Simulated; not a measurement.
# LaPb3 (AuCu3 type): Hubbard U from linear response, part 2 of 4

Aim: compute U for the open shells of LaPb3 (AuCu3 type) from the response of their occupations, under several protocols, and apply it.

DFT with U by linear response, scalar-relativistic, plane waves, PAW. Earlier steps stand in the parts before.

### Step 3. PBE, self-consistent, started from U = 0, 2×2×2 q-mesh, all-electron orthogonalised atomic projectors

The input, input.yaml:

```yaml
crystal:
  lattice:
    - [4.9059984847, 0.0, 0.0]
    - [0.0, 4.9059984847, 0.0]
    - [0.0, 0.0, 4.9059984847]
  atoms:
    - { symbol: La, position: [0.0, 0.0, 0.0] }
    - { symbol: Pb, position: [0.0, 0.5, 0.5] }
    - { symbol: Pb, position: [0.5, 0.5, 0.0] }
    - { symbol: Pb, position: [0.5, 0.0, 0.5] }
basis:
  ecutwfc: 420
  ecutrho_ratio: 4
kpoints:
  mp_grid: { grid: [6, 6, 6] }
hamiltonian:
  xc: pbe
  hubbard:
    sites: [{ species: La, l: f, u_eff: self-consistent }]
    lr: { qmesh: [2, 2, 2], max_cycles: 8 }
scf:
  occupations: { method: gaussian, width: 0.05 }
output:
  forces: true
  stress: true
  eigenvalues: true
  populations: true
  hubbard: { sites: [{ species: La, l: f }] }
  dos: { projected: true, de: 0.02 }
  write_density: true
  write_potential: true
  elf: true
  volumetric_format: npy
```

Command:

```console
> dft run input.yaml --threads 4 --pin off --max-ram 6144MiB --backend cpu --events-out ev --progress --plain --runs-dir out
```

What it wrote:

```text
Warning: output.stress: scf.convergence.dr2_threshold = 1e-7 eV (the SCF's general default) is looser than the 4e-10 eV advised for a printed stress (1e-10 eV for each atom of the cell: 4). What an SCF threshold leaves in a stress goes as its square root, and in the free energy as the threshold itself, and one threshold admits the most on a small cell: of the crystals measured, under no hybrid functional and no lock of the moments, on runs that ended without the residual-converged pass, on stresses that held no estimate of that error, the worst erred by over 100 MPa in a component at 1e-7 eV an atom and by under 5 at 1e-10. Set scf.convergence.dr2_threshold to 4e-10 eV or tighter. The threshold is an SCF's pass mark: one that does not reach it within its budget of iterations ends unconverged, or closes short of it on a stop that the run arms, and scf.convergence.dr2_threshold's page says what that costs each kind of run
Warning: RAYON_NUM_THREADS=4 ignored (pool sized by the plan → 4); use --threads N
La: projections on atomic orbitals take those of the free atom [Kr 4d10] 4f0 5s2 5p6 5d1 6s2, of charge +0.00 (hamiltonian.pseudopotentials.projection_atoms); the dataset's partial waves leave at most 1.9e-5 of an orbital's norm unspanned inside its sphere
Pb: projections on atomic orbitals take those of the free atom [Xe 4f14] 5d10 6s2 6p2, of charge +0.00 (hamiltonian.pseudopotentials.projection_atoms); the dataset's partial waves leave at most 2.1e-5 of an orbital's norm unspanned inside its sphere
Engine: dft, x86_64-unknown-linux-gnu
Pseudopotentials: kind: paw
Pseudopotential: La, paw, valence charge 11, recommended cutoff 420 eV (normal), La.paw
Pseudopotential: Pb, paw, valence charge 14, recommended cutoff 420 eV (normal), Pb.paw
Functional definition: PBE
  parameter kappa = 0.804
  parameter beta = 0.06672455060314922
  exchange = pbe_x(kappa = kappa, mu = beta*pi^2/3)
  correlation = pbe_c(beta = beta)
davidson cushion auto → on  (block headroom 5 < Hubbard manifold empty extent 7; pin scf.eigensolver.cushion to override)
LR-U cycle 1: input U_eff = [0.000] eV
Crystal: 4 atoms, lattice volume = 118.082 Å³
Basis set: ecut = 420 eV, 2325 PW (Γ), exchange–correlation on 72×72×72 points (8 copies of the dense FFT grid, shifted against one another)
Bands: 32, of which v1, the nominal top of the filled ones, is band 27 counted from 1 (26 counted from 0)
Symmetry: 48 space group operations
Space group: Pm-3m (ITA 221), of the structure as read, at distance tolerance 4.9e-5 Å
k-points: 20 of 216
Non-local potential: La, projectors of the file, l = 0: 3, l = 1: 2, l = 2: 2, l = 3: 3
Non-local potential: Pb, projectors of the file, l = 0: 2, l = 1: 2, l = 2: 2, l = 3: 2
PAW form: soft (Blöchl's): semilocal exchange-correlation on the pseudo side does not see the compensation charge
PAW one-centre angular grid: La, 590 points (default); XC on 64 Gauss nodes
PAW one-centre angular grid: Pb, 590 points (default); XC on 64 Gauss nodes
Initial density: superposition of atomic densities (chi_scale 0.1, normalization cell, long waves kept (reshape's long-wave potential 0.00 eV rms))
Initial wavefunctions: pseudopotential atomic-orbital guess
Functional: x = pbe(κ = 0.804, μ = 0.2195149727645171), c = pbe(β = 0.06672455060314922)
SCF iter   1: F=—  HF=-41975.744822 eV  |F-HF|=—  |Δ(HF+E_count)|=         —  Δρ=1.59e-1  dr2=6.56e1  ethr=1.00e-1  ⟨swp⟩=3.0  Hψ=1786  notcnv=0
preconditioner: auto → Kerker (q_TF=auto, 2.387 Å⁻¹)  [metal: Δε(μ)=0.007 eV  Ē_g=11.228 eV  σ=0.050 eV  W_gap=0.08  n_scr=26 (ndim 8)  ℏωp=24.4 eV  f_vac=0.000  D(μ)=17.71/eV (n_scr^D=256)]
iter 2 solved again at ethr=8.86e-3 eV; its pass at ethr=1.00e-1 eV (dr2=4.70e0 eV) is discarded
SCF iter   2: F=—  HF=-41973.774132 eV  |F-HF|=—  |Δ(HF+E_count)|=    1.97e0  Δρ=6.68e-2  dr2=4.86e0  ethr=8.86e-3  ⟨swp⟩=6.0  Hψ=3428  notcnv=0  defer=5
preconditioner: auto → Resta (q_TF=auto, 2.387 Å⁻¹)  ε∞=3.7  [insulator: Δε(μ)=0.076 eV  Ē_g=14.913 eV  σ=0.050 eV  W_gap=0.71  n_scr=26 (ndim 8)  ℏωp=24.4 eV  f_vac=0.000  D(μ)=3.37/eV (n_scr^D=26)  ε∞_Penn≈3.7]
SCF iter   3: F=—  HF=-41972.276678 eV  |F-HF|=—  |Δ(HF+E_count)|=    1.50e0  Δρ=4.56e-2  dr2=2.34e0  ethr=8.86e-3  ⟨swp⟩=2.6  Hψ=1436  notcnv=0  defer=6
SCF iter   4: F=—  HF=-41971.106920 eV  |F-HF|=—  |Δ(HF+E_count)|=    1.17e0  Δρ=7.56e-3  dr2=9.46e-2  ethr=4.42e-3  ⟨swp⟩=5.9  Hψ=1956  notcnv=0  defer=47
SCF iter   5: F=—  HF=-41971.094635 eV  |F-HF|=—  |Δ(HF+E_count)|=   1.23e-2  Δρ=3.86e-3  dr2=2.27e-2  ethr=1.78e-4  ⟨swp⟩=6.2  Hψ=1882  notcnv=0  defer=35
SCF iter   6: F=—  HF=-41971.088068 eV  |F-HF|=—  |Δ(HF+E_count)|=   6.57e-3  Δρ=4.27e-4  dr2=2.26e-4  ethr=4.28e-5  ⟨swp⟩=5.8  Hψ=1970  notcnv=0  defer=33
SCF iter   7: F=—  HF=-41971.088125 eV  |F-HF|=—  |Δ(HF+E_count)|=   5.67e-5  Δρ=1.88e-4  dr2=7.21e-5  ethr=4.26e-7  ⟨swp⟩=5.5  Hψ=2149  notcnv=0
SCF iter   8: F=—  HF=-41971.088120 eV  |F-HF|=—  |Δ(HF+E_count)|=   4.67e-6  Δρ=1.65e-4  dr2=5.14e-5  ethr=1.36e-7  ⟨swp⟩=2.0  Hψ=1313  notcnv=0
SCF iter   9: F=—  HF=-41971.088108 eV  |F-HF|=—  |Δ(HF+E_count)|=   1.27e-5  Δρ=6.72e-5  dr2=7.62e-6  ethr=9.70e-8  ⟨swp⟩=3.2  Hψ=1367  notcnv=0
[... 5 lines left out ...]
SCF 1 converged in 14 iterations: F = -41971.088106 eV  dr2 = 5.07e-12
NSCF: frozen V_eff on 20 k-points
NSCF: frozen V_eff on 80 k-points
DFPT response loops at q = (0, 0, -0.5) (fractional): preconditioner auto → Kerker (q_TF=auto, 2.387 Å⁻¹) (partly filled bands, converged f_vac=0.000); β = 1.00, the filter's whole step (`scf.mixing.beta` (0.50) is not read by the response loops under this deck's `scf.mixing.preconditioner`; to damp them name `kerker` or `kerker_dos`, under which they read `scf.mixing.beta`, and type it under 1.00, their step now; both keys bind the ground state too); Broyden in place of MSR1
NSCF: frozen V_eff on 80 k-points
DFPT response loops at q = (0, -0.5, -0.5) (fractional): mixed as the last ones told, above
NSCF: frozen V_eff on 20 k-points
DFPT response loops at q = (0, 0, 0) (fractional): mixed as the last ones told, above
NSCF: frozen V_eff on 40 k-points
DFPT response loops at q = (-0.5, -0.5, -0.5) (fractional): mixed as the last ones told, above
LR-U cycle 1: largest |computed − input| of the U and V asked for = 3.9408 eV
LR-U cycle 2: input U_eff = [3.941] eV
Initial density: handed on by an earlier stage of this run
Initial wavefunctions: pseudopotential atomic-orbital guess (no wavefunctions were taken with the density)
[... 2 lines left out ...]
preconditioner: auto → Resta (q_TF=auto, 2.387 Å⁻¹)  ε∞=3.6  [insulator: Δε(μ)=0.128 eV  Ē_g=15.199 eV  σ=0.050 eV  W_gap=0.79  n_scr=26 (ndim 8)  ℏωp=24.4 eV  f_vac=0.000  D(μ)=1.84/eV (n_scr^D=6)  ε∞_Penn≈3.6]
[... 10 lines left out ...]
SCF 2 converged in 10 iterations: F = -41970.817154 eV  dr2 = 4.61e-12
NSCF: frozen V_eff on 20 k-points
NSCF: frozen V_eff on 80 k-points
DFPT response loops at q = (0, 0, -0.5) (fractional): mixed as the last ones told, above
NSCF: frozen V_eff on 80 k-points
DFPT response loops at q = (0, -0.5, -0.5) (fractional): mixed as the last ones told, above
NSCF: frozen V_eff on 20 k-points
DFPT response loops at q = (0, 0, 0) (fractional): mixed as the last ones told, above
NSCF: frozen V_eff on 40 k-points
DFPT response loops at q = (-0.5, -0.5, -0.5) (fractional): mixed as the last ones told, above
LR-U cycle 2: largest |computed − input| of the U and V asked for = 1.3442 eV
LR-U cycle 3: input U_eff = [2.597] eV
[... 2 lines left out ...]
preconditioner: auto → Resta (q_TF=auto, 2.387 Å⁻¹)  ε∞=3.7  [insulator: Δε(μ)=0.169 eV  Ē_g=14.921 eV  σ=0.050 eV  W_gap=0.80  n_scr=26 (ndim 8)  ℏωp=24.4 eV  f_vac=0.000  D(μ)=1.92/eV (n_scr^D=6)  ε∞_Penn≈3.7]
[... 2 lines left out ...]
eigensolver tolerance schedule: the retry pair's looser diagonalisation over-reported the residual by 0.12 of it (diagonalisation noise at 0.14 of the residual, at the tolerance the schedule requests for it); recorded, not acted on — ethr = c·dr2/N_el stays at c = 1.0e-1
[... 6 lines left out ...]
SCF 3 converged in 8 iterations: F = -41970.884661 eV  dr2 = 2.60e-12
NSCF: frozen V_eff on 20 k-points
NSCF: frozen V_eff on 80 k-points
DFPT response loops at q = (0, 0, -0.5) (fractional): mixed as the last ones told, above
NSCF: frozen V_eff on 80 k-points
DFPT response loops at q = (0, -0.5, -0.5) (fractional): mixed as the last ones told, above
NSCF: frozen V_eff on 20 k-points
DFPT response loops at q = (0, 0, 0) (fractional): mixed as the last ones told, above
NSCF: frozen V_eff on 40 k-points
DFPT response loops at q = (-0.5, -0.5, -0.5) (fractional): mixed as the last ones told, above
LR-U cycle 3: largest |computed − input| of the U and V asked for = 0.4602 eV
LR-U cycle 4: input U_eff = [3.057] eV
[... 2 lines left out ...]
preconditioner: auto → Resta (q_TF=auto, 2.387 Å⁻¹)  ε∞=3.6  [insulator: Δε(μ)=0.157 eV  Ē_g=15.033 eV  σ=0.050 eV  W_gap=0.79  n_scr=26 (ndim 8)  ℏωp=24.4 eV  f_vac=0.000  D(μ)=1.85/eV (n_scr^D=6)  ε∞_Penn≈3.6]
[... 8 lines left out ...]
SCF 4 converged in 8 iterations: F = -41970.859400 eV  dr2 = 7.76e-12
NSCF: frozen V_eff on 20 k-points
NSCF: frozen V_eff on 80 k-points
DFPT response loops at q = (0, 0, -0.5) (fractional): mixed as the last ones told, above
NSCF: frozen V_eff on 80 k-points
DFPT response loops at q = (0, -0.5, -0.5) (fractional): mixed as the last ones told, above
NSCF: frozen V_eff on 20 k-points
DFPT response loops at q = (0, 0, 0) (fractional): mixed as the last ones told, above
NSCF: frozen V_eff on 40 k-points
DFPT response loops at q = (-0.5, -0.5, -0.5) (fractional): mixed as the last ones told, above
LR-U cycle 4: largest |computed − input| of the U and V asked for = 0.1600 eV
LR-U cycle 5: input U_eff = [2.897] eV
[... 2 lines left out ...]
preconditioner: auto → Resta (q_TF=auto, 2.387 Å⁻¹)  ε∞=3.6  [insulator: Δε(μ)=0.162 eV  Ē_g=14.996 eV  σ=0.050 eV  W_gap=0.80  n_scr=26 (ndim 8)  ℏωp=24.4 eV  f_vac=0.000  D(μ)=1.87/eV (n_scr^D=6)  ε∞_Penn≈3.6]
[... 8 lines left out ...]
SCF 5 converged in 8 iterations: F = -41970.867901 eV  dr2 = 5.65e-12
NSCF: frozen V_eff on 20 k-points
NSCF: frozen V_eff on 80 k-points
DFPT response loops at q = (0, 0, -0.5) (fractional): mixed as the last ones told, above
NSCF: frozen V_eff on 80 k-points
DFPT response loops at q = (0, -0.5, -0.5) (fractional): mixed as the last ones told, above
NSCF: frozen V_eff on 20 k-points
DFPT response loops at q = (0, 0, 0) (fractional): mixed as the last ones told, above
NSCF: frozen V_eff on 40 k-points
DFPT response loops at q = (-0.5, -0.5, -0.5) (fractional): mixed as the last ones told, above
LR-U cycle 5: largest |computed − input| of the U and V asked for = 0.0554 eV
LR-U cycle 6: input U_eff = [2.952] eV
[... 2 lines left out ...]
preconditioner: auto → Resta (q_TF=auto, 2.387 Å⁻¹)  ε∞=3.6  [insulator: Δε(μ)=0.160 eV  Ē_g=15.009 eV  σ=0.050 eV  W_gap=0.80  n_scr=26 (ndim 8)  ℏωp=24.4 eV  f_vac=0.000  D(μ)=1.86/eV (n_scr^D=6)  ε∞_Penn≈3.6]
[... 8 lines left out ...]
SCF 6 converged in 8 iterations: F = -41970.864922 eV  dr2 = 1.76e-12
NSCF: frozen V_eff on 20 k-points
NSCF: frozen V_eff on 80 k-points
DFPT response loops at q = (0, 0, -0.5) (fractional): mixed as the last ones told, above
NSCF: frozen V_eff on 80 k-points
DFPT response loops at q = (0, -0.5, -0.5) (fractional): mixed as the last ones told, above
NSCF: frozen V_eff on 20 k-points
DFPT response loops at q = (0, 0, 0) (fractional): mixed as the last ones told, above
NSCF: frozen V_eff on 40 k-points
DFPT response loops at q = (-0.5, -0.5, -0.5) (fractional): mixed as the last ones told, above
LR-U cycle 6: largest |computed − input| of the U and V asked for = 0.0192 eV
LR-U cycle 7: input U_eff = [2.933] eV
[... 2 lines left out ...]
preconditioner: auto → Resta (q_TF=auto, 2.387 Å⁻¹)  ε∞=3.6  [insulator: Δε(μ)=0.161 eV  Ē_g=15.004 eV  σ=0.050 eV  W_gap=0.80  n_scr=26 (ndim 8)  ℏωp=24.4 eV  f_vac=0.000  D(μ)=1.86/eV (n_scr^D=6)  ε∞_Penn≈3.6]
[... 4 lines left out ...]
SCF iter   5: F=-41970.865952 eV  HF=-41970.865952 eV  |F-HF|=2.18e-11  |Δ(HF+E_count)|=  4.37e-11  Δρ=6.58e-8  dr2=8.73e-12  ethr=1.00e-12  ⟨swp⟩=2.8  Hψ=1337  notcnv=0
SCF 7 converged in 5 iterations: F = -41970.865952 eV  dr2 = 8.73e-12
NSCF: frozen V_eff on 20 k-points
NSCF: frozen V_eff on 80 k-points
DFPT response loops at q = (0, 0, -0.5) (fractional): mixed as the last ones told, above
NSCF: frozen V_eff on 80 k-points
DFPT response loops at q = (0, -0.5, -0.5) (fractional): mixed as the last ones told, above
NSCF: frozen V_eff on 20 k-points
DFPT response loops at q = (0, 0, 0) (fractional): mixed as the last ones told, above
NSCF: frozen V_eff on 40 k-points
DFPT response loops at q = (-0.5, -0.5, -0.5) (fractional): mixed as the last ones told, above
LR-U cycle 7: largest |computed − input| of the U and V asked for = 0.0067 eV
LR-U result after 7 cycle(s), on the 2×2×2 q mesh at shift [0, 0, 0]:
  orbit [0]: n₀ = 0.1082, χ₀ = -0.0545 eV⁻¹, χ = -0.0470 eV⁻¹, U = 2.940 eV (written back: yes)
  q = [0.0000, 0.0000, 0.0000], weight 0.1250: sites [0] shifted on 20 pairs of k-points with 32 bands, 5 passes, the loops' stops and last bands leave some 5.7e-6 eV⁻¹ in χ
  q = [0.0000, 0.0000, -0.5000], weight 0.3750: sites [0] shifted on 40 pairs of k-points with 32 bands, 5 passes, the loops' stops and last bands leave some 5.7e-6 eV⁻¹ in χ
  q = [0.0000, -0.5000, -0.5000], weight 0.3750: sites [0] shifted on 40 pairs of k-points with 32 bands, 5 passes, the loops' stops and last bands leave some 5.7e-6 eV⁻¹ in χ
  q = [-0.5000, -0.5000, -0.5000], weight 0.1250: sites [0] shifted on 20 pairs of k-points with 32 bands, 4 passes, the loops' stops and last bands leave some 6.1e-6 eV⁻¹ in χ
SCF iter   1: F=—  HF=-41973.800767 eV  |F-HF|=—  |Δ(HF+E_count)|=         —  Δρ=5.50e-2  dr2=1.43e1  ethr=3.10e-3  ⟨swp⟩=5.0  Hψ=2421  notcnv=0
preconditioner: auto → Kerker (q_TF=auto, 2.387 Å⁻¹)  [metal: Δε(μ)=0.048 eV  Ē_g=12.509 eV  σ=0.050 eV  W_gap=0.48  n_scr=26 (ndim 8)  ℏωp=24.4 eV  f_vac=0.000  D(μ)=6.04/eV (n_scr^D=56)]
SCF iter   2: F=—  HF=-41971.523605 eV  |F-HF|=—  |Δ(HF+E_count)|=    2.28e0  Δρ=2.46e-2  dr2=2.26e0  ethr=3.10e-3  ⟨swp⟩=5.0  Hψ=1601  notcnv=0  defer=18
SCF iter   3: F=—  HF=-41971.011598 eV  |F-HF|=—  |Δ(HF+E_count)|=   5.12e-1  Δρ=1.08e-2  dr2=4.93e-1  ethr=3.10e-3  ⟨swp⟩=3.6  Hψ=966  notcnv=0  defer=18
SCF iter   4: F=—  HF=-41970.871576 eV  |F-HF|=—  |Δ(HF+E_count)|=   1.40e-1  Δρ=3.03e-3  dr2=3.07e-2  ethr=9.30e-4  ⟨swp⟩=4.8  Hψ=1133  notcnv=0  defer=15
SCF iter   5: F=—  HF=-41970.866000 eV  |F-HF|=—  |Δ(HF+E_count)|=   5.58e-3  Δρ=1.11e-3  dr2=2.55e-3  ethr=5.79e-5  ⟨swp⟩=3.3  Hψ=997  notcnv=0  defer=17
SCF iter   6: F=—  HF=-41970.865592 eV  |F-HF|=—  |Δ(HF+E_count)|=   4.08e-4  Δρ=2.74e-4  dr2=1.41e-4  ethr=4.81e-6  ⟨swp⟩=2.8  Hψ=1252  notcnv=0  defer=17
SCF iter   7: F=—  HF=-41970.865596 eV  |F-HF|=—  |Δ(HF+E_count)|=   4.39e-6  Δρ=8.18e-5  dr2=9.97e-6  ethr=2.66e-7  ⟨swp⟩=2.2  Hψ=878  notcnv=0  defer=17
SCF iter   8: F=—  HF=-41970.865594 eV  |F-HF|=—  |Δ(HF+E_count)|=   2.26e-6  Δρ=2.13e-5  dr2=1.33e-6  ethr=1.88e-8  ⟨swp⟩=2.5  Hψ=1195  notcnv=0  defer=17
SCF iter   9: F=-41970.865594 eV  HF=-41970.865594 eV  |F-HF|=6.32e-8  |Δ(HF+E_count)|=   2.97e-7  Δρ=6.31e-6  dr2=7.59e-8  ethr=1.89e-10  ⟨swp⟩=17.6  Hψ=5882  notcnv=0
SCF 8 converged in 9 iterations: F = -41970.865594 eV  dr2 = 7.59e-8
SCF converged after 9 iterations
Free energy (F): -41970.865594 eV
Harris-Foulkes:  -41970.865594 eV  (|F-HF|=6.32e-8)
Internal energy: -41970.863267 eV  (E = F + TS)
E sigma→0 (E₀):  -41970.864430 eV
Entropy (-TS):   -0.002327 eV (-0.582 meV/atom)
Fermi energy:    12.317452 eV
--- Per-component energies (eV) ---
  E_band       = -95.541990
  E_kinetic    = 1065.295725
  E_local      = -3301.821048  (includes V_loc(G=0)·N_el)
  E_nonlocal   = 1142.450140
  E_hartree    = 1310.256332
  E_xc         = -802.631659
  E_vxc        = -546.859973  (∫ρ·V_xc dr)
  E_hubbard    = 0.157412  (on-site DFT+U / exact-exchange correction)
  E_vhub       = 0.156006  (the Hubbard potential's part of the band-sum identity)
  E_paw        = -36637.119132  (= ΣΔE_a)
  E_vpaw       = -1075.280220  (= ΣTr[D̂ρ^β])
  E_aug_tail   = 0.000144  (compensation charges beyond the density's cutoff)
  E_ewald      = -4747.451181
  E_smearing   = -0.002327  (= −TS)
  E_closure    = 0.000000  (closes the sum)
  Σ components = -41970.865594   (vs F -41970.865594, Δ=0.00e0)
--- Forces (eV/Å), atoms counted from 1 ---
  atom   1  La    -0.00000000     0.00000000    -0.00000000
  atom   2  Pb     0.00000000    -0.00000000     0.00000000
  atom   3  Pb     0.00000000     0.00000000     0.00000000
  atom   4  Pb     0.00000000    -0.00000000     0.00000000
  max |Σ_I F_I| component: 4.07e-28 eV/Å
--- Stress (GPa, compression-positive) ---
        2.706383       0.000000       0.000000
        0.000000       2.706383      -0.000000
        0.000000      -0.000000       2.706383
  P = ⅓ Tr σ = 2.7064 GPa (27.064 kbar)
--- Band table (eV; the first three rows and the last of 20) ---
  k-point 0: bands = ["-21.1064", "-4.8878", "-4.8878", "-4.8878", "-4.8733", "-4.8068", "-4.8068", "-4.8068", "-4.7253", "-4.7253", "-4.6398", "-4.6398", "-4.6398", "-4.5849", "-4.5849", "-4.4470", "-4.4359", "-4.4359", "-4.4359", "1.0519", "5.3316", "5.3316", "9.8194", "9.8194", "9.8194", "13.4389", "13.4389", "13.4389", "13.6451", "13.6451", "13.7813", "13.7813"]
  k-point 1: bands = ["-21.1057", "-4.9795", "-4.9598", "-4.9598", "-4.8828", "-4.8108", "-4.8108", "-4.7891", "-4.7077", "-4.6729", "-4.6447", "-4.5844", "-4.5727", "-4.5339", "-4.5339", "-4.4615", "-4.4604", "-4.4604", "-4.4359", "1.2566", "4.8704", "5.3990", "9.8308", "9.8308", "10.1950", "11.9812", "12.7251", "12.7251", "13.7937", "13.7967", "14.5494", "14.5494"]
  k-point 2: bands = ["-21.1041", "-5.1150", "-5.0672", "-5.0672", "-4.8721", "-4.7472", "-4.7472", "-4.7462", "-4.6630", "-4.6563", "-4.6553", "-4.5842", "-4.5483", "-4.5483", "-4.5429", "-4.4990", "-4.4358", "-4.3909", "-4.3909", "1.8227", "3.8905", "5.5494", "9.8055", "9.8055", "10.8359", "11.0998", "12.4023", "12.4023", "13.8194", "13.9133", "14.6422", "14.8513"]
  k-point 19: bands = ["-21.0993", "-4.8705", "-4.8705", "-4.8705", "-4.7929", "-4.7929", "-4.7929", "-4.7677", "-4.7450", "-4.7450", "-4.7450", "-4.6214", "-4.6214", "-4.6214", "-4.6002", "-4.6002", "-4.4559", "-4.4559", "-4.4559", "3.8178", "3.8178", "3.8178", "7.8336", "9.5781", "9.5781", "9.5781", "14.6815", "14.6815", "14.6815", "14.8045", "14.8045", "14.8181"]
Occupation matrices written to <dir>
--- Löwdin populations: 4 sites ---
  site symbol       q [e]
     0     La     10.8715
     1     Pb     14.0035
     2     Pb     14.0035
     3     Pb     14.0035
  spilling = 0.002223 (of n_electrons = 53.000000)
--- Occupation matrices: 1 shell (run DFT+U table (all-electron-ortho-atomic); ε = 4.02e-3) ---
  La0 f_4F: site group Oh (m-3m)
  La0 f_4F -      Tr n = 0.0540  λ = 0.005 0.005 0.005 0.005 0.011 0.011 0.011  [4× z3 0.25 (T1u 0.75) T1u(0.75) | 3× z(x2-y2) 0.33 (T2u 1.00) T2u(1.00)]
  Tr n, λ and their labels are of the run-group-symmetrised matrices; stabiliser: 96 of 96 elements of G0×{1,Θ} (closed), max defect 4.4e-17 at τ = 8.5e-4
```

It took 2.3 min on 4 threads of AMD EPYC 7B13 (Zen 3), shared host; peak memory 0.84 GiB.

This gives: volume 29.520 Å³/atom, pressure 2.71 GPa, metallic.

U = χ0⁻¹ − χ⁻¹ is taken from the full response matrices; their on-site elements and the result:

```csv
shell on atoms,occupation in the state that responds,χ0 (1/eV),χ (1/eV),U (eV)
La 1,0.11,-0.0545,-0.047,2.94
```

It took 7 cycles of U.

The density of states, summed over windows 1 eV wide (Fermi level at zero):

```csv
from,to,total,Pb 6p,La 5d,Pb 6s
-7,-6,0.15,0.00,0.01,0.14
-6,-5,0.00,0.00,0.00,0.00
-5,-4,0.01,0.01,0.00,0.00
-4,-3,1.28,0.95,0.15,0.05
-3,-2,3.11,2.23,0.62,0.10
-2,-1,2.75,1.73,0.73,0.17
-1,0,1.92,1.11,0.51,0.16
0,1,2.43,1.30,0.64,0.22
```

Below -7 eV the file holds 5.2 more states, down to its end at -10 eV.

(Continued in part 3 of 4.)
